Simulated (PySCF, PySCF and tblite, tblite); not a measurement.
**4-methylresorcinol (C₇H₈O₂): a path driven as rotation about a bond, and NMR exchange**

How fast is rotation about a bond in 4-methylresorcinol (C₇H₈O₂) (`Cc1ccc(O)cc1O`), and when do the exchanging lines merge?

Programs: PySCF 2.14.0 with density-fitted response routines of our own, and tblite 0.8.0. All values are computed, except where a source is named. Atoms count from 0 throughout.

## Step 1: The molecule as given

17 atoms, charge 0, multiplicity 1; geometry from: force field or distance geometry start.

Bonds of the start (Å): C0–C1 1.49, C0–H10 1.10, C0–H11 1.10, C0–H9 1.10, C1–C2 1.42, C1–C7 1.40, C2–C3 1.39, C2–H12 1.09, C3–C4 1.38, C3–H13 1.10, C4–C6 1.40, C4–O5 1.36, C6–C7 1.39, C6–H15 1.08, C7–O8 1.36, O5–H14 0.97, O8–H16 0.97.

## Step 2: GFN2-xTB relaxation, start minimum

What the job is given:

```
{"job": {"xc": "GFN2-xTB", "basis": "xTB", "kind": "relax"}, "charge": 0, "multiplicity": 1}
C     -2.354200    -0.544700     0.374500
C     -0.901000    -0.283900     0.171100
C      0.059200    -1.243600     0.591500
C      1.415200    -0.999300     0.399800
C      1.833900     0.180000    -0.173200
O      3.153700     0.448500    -0.377400
C      0.916100     1.142200    -0.595800
C     -0.438700     0.902700    -0.404400
O     -1.363100     1.821900    -0.804300
H     -2.883300    -0.542700    -0.585600
H     -2.545900    -1.514700     0.846800
H     -2.802200     0.224900     1.022200
H     -0.278200    -2.169400     1.059100
H      2.133000    -1.759300     0.729100
H      3.674100    -0.293100    -0.039900
H      1.270200     2.057000    -1.035800
H     -0.896100     2.585500    -1.187600
```

Run with:

```
$ OMP_NUM_THREADS=1 python ens_run.py task.json out
```

One launch serves the whole session.

Standard output:

```text
step      E/eV     max force
  0    -740.02687    1.724
  1    -740.06937    0.803
  2    -740.08303    0.283
  3    -740.08919    0.232
  4    -740.09340    0.180
  5    -740.09519    0.084
  6    -740.09604    0.055
  7    -740.09650    0.061
  8    -740.09693    0.053
  9    -740.09728    0.055
 10    -740.09762    0.048
 11    -740.09797    0.047
 12    -740.09831    0.051
 13    -740.09858    0.051
 14    -740.09877    0.037
 15    -740.09892    0.028
 16    -740.09909    0.042
 17    -740.09925    0.036
 18    -740.09936    0.022
 19    -740.09942    0.015
 20    -740.09945    0.014
 21    -740.09948    0.014
 22    -740.09950    0.013
 23    -740.09952    0.011
 24    -740.09954    0.012
 25    -740.09955    0.011
 26    -740.09956    0.008
 27    -740.09957    0.006
 28    -740.09957    0.004
 29    -740.09957    0.003
```

Relaxing gained 0.073 eV and moved the atoms by 0.03 Å on average (rms).

## Step 3: Relaxed scan, rotation

What the job is given:

```
{"job": {"xc": "GFN2-xTB", "basis": "xTB", "coordinate": [["t", [3, 4, 5, 14], 0.5], ["t", [6, 4, 5, 14], 0.5]], "kind": "drive"}, "charge": 0, "multiplicity": 1}
C     -2.359318    -0.533049     0.371405
C     -0.890809    -0.306100     0.190216
C      0.057043    -1.232516     0.584751
C      1.412864    -1.008101     0.410384
C      1.843309     0.173105    -0.174353
O      3.162229     0.452822    -0.373473
C      0.908539     1.118636    -0.578906
C     -0.444158     0.883102    -0.398935
O     -1.379039     1.794486    -0.786911
H     -2.865117    -0.498103    -0.592314
H     -2.547488    -1.495562     0.838843
H     -2.786501     0.254912     0.989855
H     -0.269165    -2.155726     1.040663
H      2.133636    -1.749259     0.728040
H      3.698077    -0.281294    -0.050874
H      1.257608     2.034611    -1.033627
H     -0.938709     2.560067    -1.174672
```

Standard output:

```text
point  coordinate     E/eV
  0    -75.200     -740.08280
  1    -60.400     -740.03840
  2    -45.500     -739.97955
  3    -30.400     -739.91854
  4    -15.200     -739.87202
  5      0.000     -739.85314
  6     15.300     -739.86648
  7     30.500     -739.90685
  8     45.600     -739.96173
  9     60.500     -740.01556
 10     75.300     -740.05459
 11     90.000     -740.07180
```

The highest point is number 5, 5.3 kcal/mol above the first.

## Step 4: Nudged elastic band, leg 1

Changed since step 3:

```diff
@@ -1,2 +1,2 @@
-{"job": {"xc": "GFN2-xTB", "basis": "xTB", "coordinate": [["t", [3, 4, 5, 14], 0.5], ["t", [6, 4, 5, 14], 0.5]], "kind": "drive"}, "charge": 0, "multiplicity": 1}
+{"job": {"xc": "GFN2-xTB", "basis": "xTB", "kind": "neb"}, "charge": 0, "multiplicity": 1}
 C     -2.359318    -0.533049     0.371405
```

Standard output:

```text
image   E - E0 / eV
  0       0.0000
  1       0.0575
  2       0.1837
  3       0.2459
  4       0.1669
  5       0.0559
  6       0.0275
```

The highest point is number 3, 5.7 kcal/mol above the first.

## Step 5: Saddle search, leg 1

What the job is given:

```
{"job": {"xc": "GFN2-xTB", "basis": "xTB", "kind": "saddle"}, "charge": 0, "multiplicity": 1}
C     -2.371862    -0.529367     0.329556
C     -0.895442    -0.325888     0.198932
C      0.021526    -1.256949     0.655363
C      1.385717    -1.044649     0.555196
C      1.855206     0.126143    -0.018793
O      3.211156     0.393797    -0.058199
C      0.953550     1.066253    -0.501619
C     -0.409762     0.848416    -0.389131
O     -1.318025     1.757950    -0.842816
H     -2.846647    -0.477471    -0.648766
H     -2.590426    -1.490903     0.785570
H     -2.803536     0.261595     0.941548
H     -0.339100    -2.169109     1.108022
H      2.087342    -1.772040     0.932356
H      3.587117     0.109145    -0.896400
H      1.329812     1.976730    -0.950626
H     -0.856628     2.526347    -1.200194
```

Standard output:

```text
step      E/eV     max force
  0    -739.85368   0.0564
  1    -739.85473   0.0279
  2    -739.85475   0.0037
lowest wavenumbers (cm-1): -407.7 60.5 129.7 214.9 266.7 316.6
```

Point group C1; 1 imaginary mode, 408i cm⁻¹, carried by H14. Steps downhill from it reached both ends.

## Step 6: Shieldings, start: BP86/pcSseg-1

What the job is given:

```
{"job": {"kind": "nmr", "xc": "BP86", "basis": "pcSseg-1", "pop": false}, "charge": 0, "multiplicity": 1}
C     -2.359318    -0.533049     0.371405
C     -0.890809    -0.306100     0.190216
C      0.057043    -1.232516     0.584751
C      1.412864    -1.008101     0.410384
C      1.843309     0.173105    -0.174353
O      3.162229     0.452822    -0.373473
C      0.908539     1.118636    -0.578906
C     -0.444158     0.883102    -0.398935
O     -1.379039     1.794486    -0.786911
H     -2.865117    -0.498103    -0.592314
H     -2.547488    -1.495562     0.838843
H     -2.786501     0.254912     0.989855
H     -0.269165    -2.155726     1.040663
H      2.133636    -1.749259     0.728040
H      3.698077    -0.281294    -0.050874
H      1.257608     2.034611    -1.033627
H     -0.938709     2.560067    -1.174672
```

Standard output:

```text
coarse grid: 14736 points
cycle   1  E = -421.6754861695  dE =  1.431e+00  |g| = 9.812e-01  |ddm| = 4.222e+00
cycle   2  E = -421.3414990551  dE =  3.340e-01  |g| = 1.654e+00  |ddm| = 2.794e+00
cycle   3  E = -421.8487122572  dE = -5.072e-01  |g| = 2.944e-01  |ddm| = 2.045e+00
cycle   4  E = -421.8676741280  dE = -1.896e-02  |g| = 6.627e-02  |ddm| = 3.307e-01
cycle   5  E = -421.8683720083  dE = -6.979e-04  |g| = 3.863e-02  |ddm| = 9.256e-02
cycle   6  E = -421.8687456331  dE = -3.736e-04  |g| = 1.157e-02  |ddm| = 5.306e-02
cycle   7  E = -421.8687761009  dE = -3.047e-05  |g| = 5.534e-03  |ddm| = 1.721e-02
cycle   8  E = -421.8687840068  dE = -7.906e-06  |g| = 4.901e-04  |ddm| = 5.274e-03
final grid: 143848 points
cycle   9  E = -421.9713154443  dE = -5.466e-05  |g| = 9.858e-03  |ddm| = 6.468e-02
cycle  10  E = -421.9712515046  dE =  6.394e-05  |g| = 2.040e-02  |ddm| = 2.787e-02
cycle  11  E = -421.9713341914  dE = -8.269e-05  |g| = 2.217e-03  |ddm| = 2.049e-02
cycle  12  E = -421.9713352755  dE = -1.084e-06  |g| = 4.446e-04  |ddm| = 2.574e-03
cycle  13  E = -421.9713352910  dE = -1.544e-08  |g| = 3.365e-04  |ddm| = 6.971e-04
cycle  14  E = -421.9713353228  dE = -3.180e-08  |g| = 5.851e-05  |ddm| = 3.990e-04
cycle  15  E = -421.9713353236  dE = -8.889e-10  |g| = 2.105e-05  |ddm| = 7.887e-05
converged SCF energy = -421.9713353236

GIAO shielding tensors (ppm)
atom      isotropic    diamagn.    paramagn.     s11        s22        s33       span
  0 C      162.804     244.218     -81.414    152.047    154.875    181.490     29.443
  1 C       63.543     261.480    -197.937     -8.119     34.358    164.391    172.510
  2 C       49.530     252.163    -202.633    -47.473     46.970    149.094    196.567
  3 C       75.644     259.004    -183.360     -1.052     78.512    149.472    150.523
  4 C       20.993     257.059    -236.065    -58.334     12.054    109.260    167.594
  5 O      200.093     386.309    -186.216    152.831    206.695    240.752     87.921
  6 C       81.582     259.184    -177.601     21.782     80.170    142.796    121.014
  7 C       21.710     254.044    -232.334    -57.928     13.980    109.079    167.008
  8 O      196.067     388.122    -192.056    152.677    214.371    221.153     68.476
  9 H       29.280      28.142       1.138     24.734     27.940     35.167     10.433
 10 H       29.889      29.359       0.529     25.223     29.264     35.179      9.956
 11 H       29.281      28.139       1.141     24.737     27.934     35.171     10.434
 12 H       24.721      32.758      -8.037     21.454     24.513     28.196      6.742
 13 H       25.699      32.638      -6.939     22.497     26.379     28.221      5.724
 14 H       27.739      31.321      -3.582     20.506     26.608     36.103     15.597
 15 H       25.651      32.487      -6.836     22.066     25.715     29.173      7.107
 16 H       27.420      32.057      -4.637     20.113     26.393     35.755     15.641
```

Wall time 44 s (1 thread of Intel Xeon at 2.60GHz, shared host); peak memory 0.69 GiB.

This run: HOMO -5.16 eV, LUMO -0.90 eV; dipole 0.91 D.

## Step 7: Shieldings, saddle of leg 1: BP86/pcSseg-1

What the job is given:

```
{"job": {"kind": "nmr", "xc": "BP86", "basis": "pcSseg-1", "pop": false}, "charge": 0, "multiplicity": 1}
C     -2.371111    -0.535065     0.317027
C     -0.893784    -0.322283     0.208508
C      0.024358    -1.248693     0.670900
C      1.388687    -1.037220     0.563755
C      1.855953     0.129795    -0.018927
O      3.213731     0.385823    -0.086392
C      0.953193     1.074046    -0.490655
C     -0.410465     0.854370    -0.375330
O     -1.318916     1.764672    -0.825896
H     -2.827401    -0.500019    -0.670979
H     -2.592514    -1.492474     0.780102
H     -2.819910     0.261206     0.908738
H     -0.335345    -2.159165     1.127270
H      2.093373    -1.764661     0.935213
H      3.571028     0.071273    -0.922422
H      1.325526     1.986560    -0.937504
H     -0.856403     2.531834    -1.183408
```

Standard output:

```text
coarse grid: 14736 points
cycle   1  E = -421.6649606301  dE =  1.416e+00  |g| = 9.957e-01  |ddm| = 4.214e+00
cycle   2  E = -421.3204464551  dE =  3.445e-01  |g| = 1.677e+00  |ddm| = 2.888e+00
cycle   3  E = -421.8436235003  dE = -5.232e-01  |g| = 2.785e-01  |ddm| = 2.153e+00
cycle   4  E = -421.8606665534  dE = -1.704e-02  |g| = 7.451e-02  |ddm| = 3.323e-01
cycle   5  E = -421.8615733244  dE = -9.068e-04  |g| = 4.421e-02  |ddm| = 1.100e-01
cycle   6  E = -421.8620806448  dE = -5.073e-04  |g| = 1.047e-02  |ddm| = 5.873e-02
cycle   7  E = -421.8621036240  dE = -2.298e-05  |g| = 5.502e-03  |ddm| = 1.570e-02
cycle   8  E = -421.8621113160  dE = -7.692e-06  |g| = 6.730e-04  |ddm| = 5.241e-03
final grid: 143848 points
cycle   9  E = -421.9645094079  dE = -5.147e-05  |g| = 1.015e-02  |ddm| = 6.273e-02
cycle  10  E = -421.9644427959  dE =  6.661e-05  |g| = 2.064e-02  |ddm| = 3.031e-02
cycle  11  E = -421.9645285640  dE = -8.577e-05  |g| = 2.342e-03  |ddm| = 2.228e-02
cycle  12  E = -421.9645300368  dE = -1.473e-06  |g| = 6.009e-04  |ddm| = 3.007e-03
cycle  13  E = -421.9645301236  dE = -8.687e-08  |g| = 3.590e-04  |ddm| = 9.348e-04
cycle  14  E = -421.9645300963  dE =  2.737e-08  |g| = 6.908e-05  |ddm| = 4.118e-04
cycle  15  E = -421.9645300974  dE = -1.114e-09  |g| = 2.160e-05  |ddm| = 8.103e-05
cycle  16  E = -421.9645300975  dE = -9.493e-11  |g| = 8.703e-06  |ddm| = 2.998e-05
converged SCF energy = -421.9645300975

GIAO shielding tensors (ppm)
atom      isotropic    diamagn.    paramagn.     s11        s22        s33       span
  0 C      162.504     244.316     -81.812    151.827    154.582    181.102     29.275
  1 C       58.747     261.532    -202.785    -14.017     25.832    164.427    178.444
  2 C       48.990     252.671    -203.681    -48.668     46.095    149.542    198.210
  3 C       63.547     254.427    -190.880    -21.128     57.613    154.155    175.283
  4 C       20.347     256.094    -235.747    -65.508     24.138    102.411    167.919
  5 O      235.562     390.205    -154.643    184.581    251.265    270.839     86.258
  6 C       71.028     259.120    -188.092      5.203     73.184    134.698    129.495
  7 C       22.412     255.123    -232.711    -57.230     14.997    109.468    166.698
  8 O      196.312     388.528    -192.216    154.915    212.924    221.098     66.183
  9 H       29.242      28.281       0.961     24.634     28.069     35.024     10.390
 10 H       29.794      29.320       0.474     25.035     29.189     35.157     10.122
 11 H       29.219      28.082       1.137     24.654     27.929     35.074     10.419
 12 H       24.529      32.701      -8.172     21.192     24.229     28.166      6.974
 13 H       24.924      30.965      -6.041     21.926     25.156     27.691      5.766
 14 H       29.077      31.966      -2.890     22.564     24.705     39.962     17.398
 15 H       25.315      32.900      -7.584     22.003     24.854     29.088      7.085
 16 H       27.450      32.288      -4.838     20.097     26.413     35.839     15.742
```

Run time: 54 s. Hardware: 1 thread of Intel Xeon at 2.60GHz, shared host; peak memory 0.71 GiB.

This run: HOMO -5.42 eV, LUMO -1.00 eV; dipole 1.77 D.

The fields below are evaluated on a grid from the run's orbitals.

Frontier orbitals at BP86/pcSseg-1, with the share of their density that lies nearest to each atom:

```tsv
orbital	energy (eV)	lies on
HOMO	-5.42	C1, C3 about 20 % each; O8 16 %; C7 16 %
LUMO	-1.00	C2, C6 about 21 % each; C1, C4 about 13 % each; C7 6 %
```

ELF in a plane through or near 14 of the atoms.

Values, 10 rows by 14 columns:
```
0.00 0.00 0.00 0.00 0.00 0.00 0.00 0.00 0.00 0.00 0.00 0.00 0.00 0.00
0.00 0.00 0.00 0.00 0.00 0.00 0.00 0.01 0.00 0.00 0.00 0.00 0.00 0.00
0.00 0.00 0.00 0.00 0.06 0.75 0.01 0.96 0.55 0.18 0.00 0.00 0.00 0.00
0.00 0.00 0.00 0.01 0.26 1.00 0.47 0.51 0.24 0.81 0.00 0.00 0.00 0.00
0.00 0.00 0.11 0.71 0.24 0.73 0.52 0.40 0.41 0.09 0.28 0.04 0.00 0.00
0.00 0.00 0.25 0.74 0.79 0.24 0.07 0.52 0.41 0.34 0.53 0.09 0.00 0.00
0.00 0.00 0.05 0.30 0.05 0.27 0.75 0.49 0.28 0.65 1.00 0.55 0.00 0.00
0.00 0.00 0.00 0.01 0.96 0.99 0.09 0.99 0.99 0.01 0.63 0.03 0.00 0.00
0.00 0.00 0.00 0.00 0.01 0.05 0.00 0.17 0.18 0.00 0.00 0.00 0.00 0.00
0.00 0.00 0.00 0.00 0.00 0.00 0.00 0.00 0.00 0.00 0.00 0.00 0.00 0.00
```
The map spans 12.5 Å across and 11.0 Å up, centred on the molecule. Atoms in the plane (x, y in Å): C0 (2.4, -0.3), C1 (0.9, -0.3), C2 (0.1, -1.4), C3 (-1.2, -1.3), C4 (-1.9, -0.1), O5 (-3.2, 0.0), C6 (-1.1, 1.1), C7 (0.3, 1.0), O8 (1.1, 2.1), H10 (2.8, -1.4), H12 (0.6, -2.4), H13 (-1.8, -2.2), H15 (-1.6, 2.0), H16 (0.5, 2.9).

On the surface of density 0.002 e/bohr³ the electrostatic potential runs from -1.41 V near O5 to 2.35 V near H16.

## Step 8: Shieldings, end: BP86/pcSseg-1

What the job is given:

```
{"job": {"kind": "nmr", "xc": "BP86", "basis": "pcSseg-1", "pop": false}, "charge": 0, "multiplicity": 1}
C     -2.380324    -0.494375     0.355459
C     -0.897959    -0.338389     0.216030
C     -0.003902    -1.286114     0.685646
C      1.363267    -1.130526     0.551353
C      1.866072     0.003990    -0.070850
O      3.216348     0.136162    -0.194087
C      0.988479     0.968680    -0.549369
C     -0.381423     0.801048    -0.407864
O     -1.262415     1.733522    -0.869644
H     -2.856340    -0.437381    -0.622107
H     -2.626983    -1.445395     0.818909
H     -2.787238     0.313798     0.961679
H     -0.387532    -2.171956     1.169668
H      2.052070    -1.872773     0.919348
H      3.424654     0.962802    -0.644944
H      1.374246     1.857992    -1.036941
H     -0.780423     2.463130    -1.276022
```

Standard output:

```text
coarse grid: 14736 points
cycle   1  E = -421.6717999547  dE =  1.433e+00  |g| = 9.868e-01  |ddm| = 4.222e+00
cycle   2  E = -421.3120124463  dE =  3.598e-01  |g| = 1.686e+00  |ddm| = 3.012e+00
cycle   3  E = -421.8463222459  dE = -5.343e-01  |g| = 3.034e-01  |ddm| = 2.262e+00
cycle   4  E = -421.8673018965  dE = -2.098e-02  |g| = 6.185e-02  |ddm| = 3.314e-01
cycle   5  E = -421.8680597396  dE = -7.578e-04  |g| = 2.839e-02  |ddm| = 7.997e-02
cycle   6  E = -421.8682519706  dE = -1.922e-04  |g| = 9.121e-03  |ddm| = 3.501e-02
cycle   7  E = -421.8682688373  dE = -1.687e-05  |g| = 4.770e-03  |ddm| = 1.385e-02
cycle   8  E = -421.8682747875  dE = -5.950e-06  |g| = 5.219e-04  |ddm| = 5.193e-03
final grid: 143848 points
cycle   9  E = -421.9701584607  dE = -5.426e-05  |g| = 9.548e-03  |ddm| = 6.543e-02
cycle  10  E = -421.9700985598  dE =  5.990e-05  |g| = 1.971e-02  |ddm| = 2.721e-02
cycle  11  E = -421.9701754848  dE = -7.693e-05  |g| = 2.149e-03  |ddm| = 2.013e-02
cycle  12  E = -421.9701766184  dE = -1.134e-06  |g| = 4.019e-04  |ddm| = 2.433e-03
cycle  13  E = -421.9701765508  dE =  6.760e-08  |g| = 2.954e-04  |ddm| = 6.109e-04
cycle  14  E = -421.9701766105  dE = -5.979e-08  |g| = 6.131e-05  |ddm| = 3.585e-04
cycle  15  E = -421.9701766115  dE = -9.618e-10  |g| = 2.068e-05  |ddm| = 8.289e-05
converged SCF energy = -421.9701766115

GIAO shielding tensors (ppm)
atom      isotropic    diamagn.    paramagn.     s11        s22        s33       span
  0 C      163.002     244.137     -81.135    152.361    155.068    181.578     29.217
  1 C       64.005     261.705    -197.700     -7.112     35.012    164.113    171.225
  2 C       48.151     251.622    -203.471    -49.473     44.493    149.433    198.906
  3 C       73.900     254.156    -180.256     -3.615     63.622    161.695    165.310
  4 C       21.470     257.790    -236.321    -57.137     12.074    109.472    166.608
  5 O      200.498     386.846    -186.348    153.940    206.771    240.782     86.843
  6 C       82.315     263.798    -181.483     23.424     92.565    130.956    107.532
  7 C       22.735     253.944    -231.210    -55.951     15.166    108.989    164.941
  8 O      197.592     388.493    -190.901    156.242    213.437    223.098     66.855
  9 H       29.265      28.257       1.007     24.611     28.154     35.029     10.418
 10 H       29.872      29.235       0.637     25.197     29.186     35.233     10.035
 11 H       29.311      28.132       1.179     24.815     27.825     35.292     10.477
 12 H       24.589      32.494      -7.906     21.410     24.317     28.038      6.627
 13 H       25.280      30.386      -5.105     22.012     26.043     27.786      5.774
 14 H       27.877      32.033      -4.156     20.473     27.259     35.899     15.426
 15 H       26.079      34.734      -8.655     22.591     25.918     29.727      7.136
 16 H       27.634      32.463      -4.829     20.266     26.686     35.949     15.683
```

It took 44 s on 1 thread of Intel Xeon at 2.60GHz, shared host; peak memory 0.7 GiB.

Key values: HOMO -5.12 eV, LUMO -0.90 eV; dipole 2.38 D.

[end of part 1 of 2]
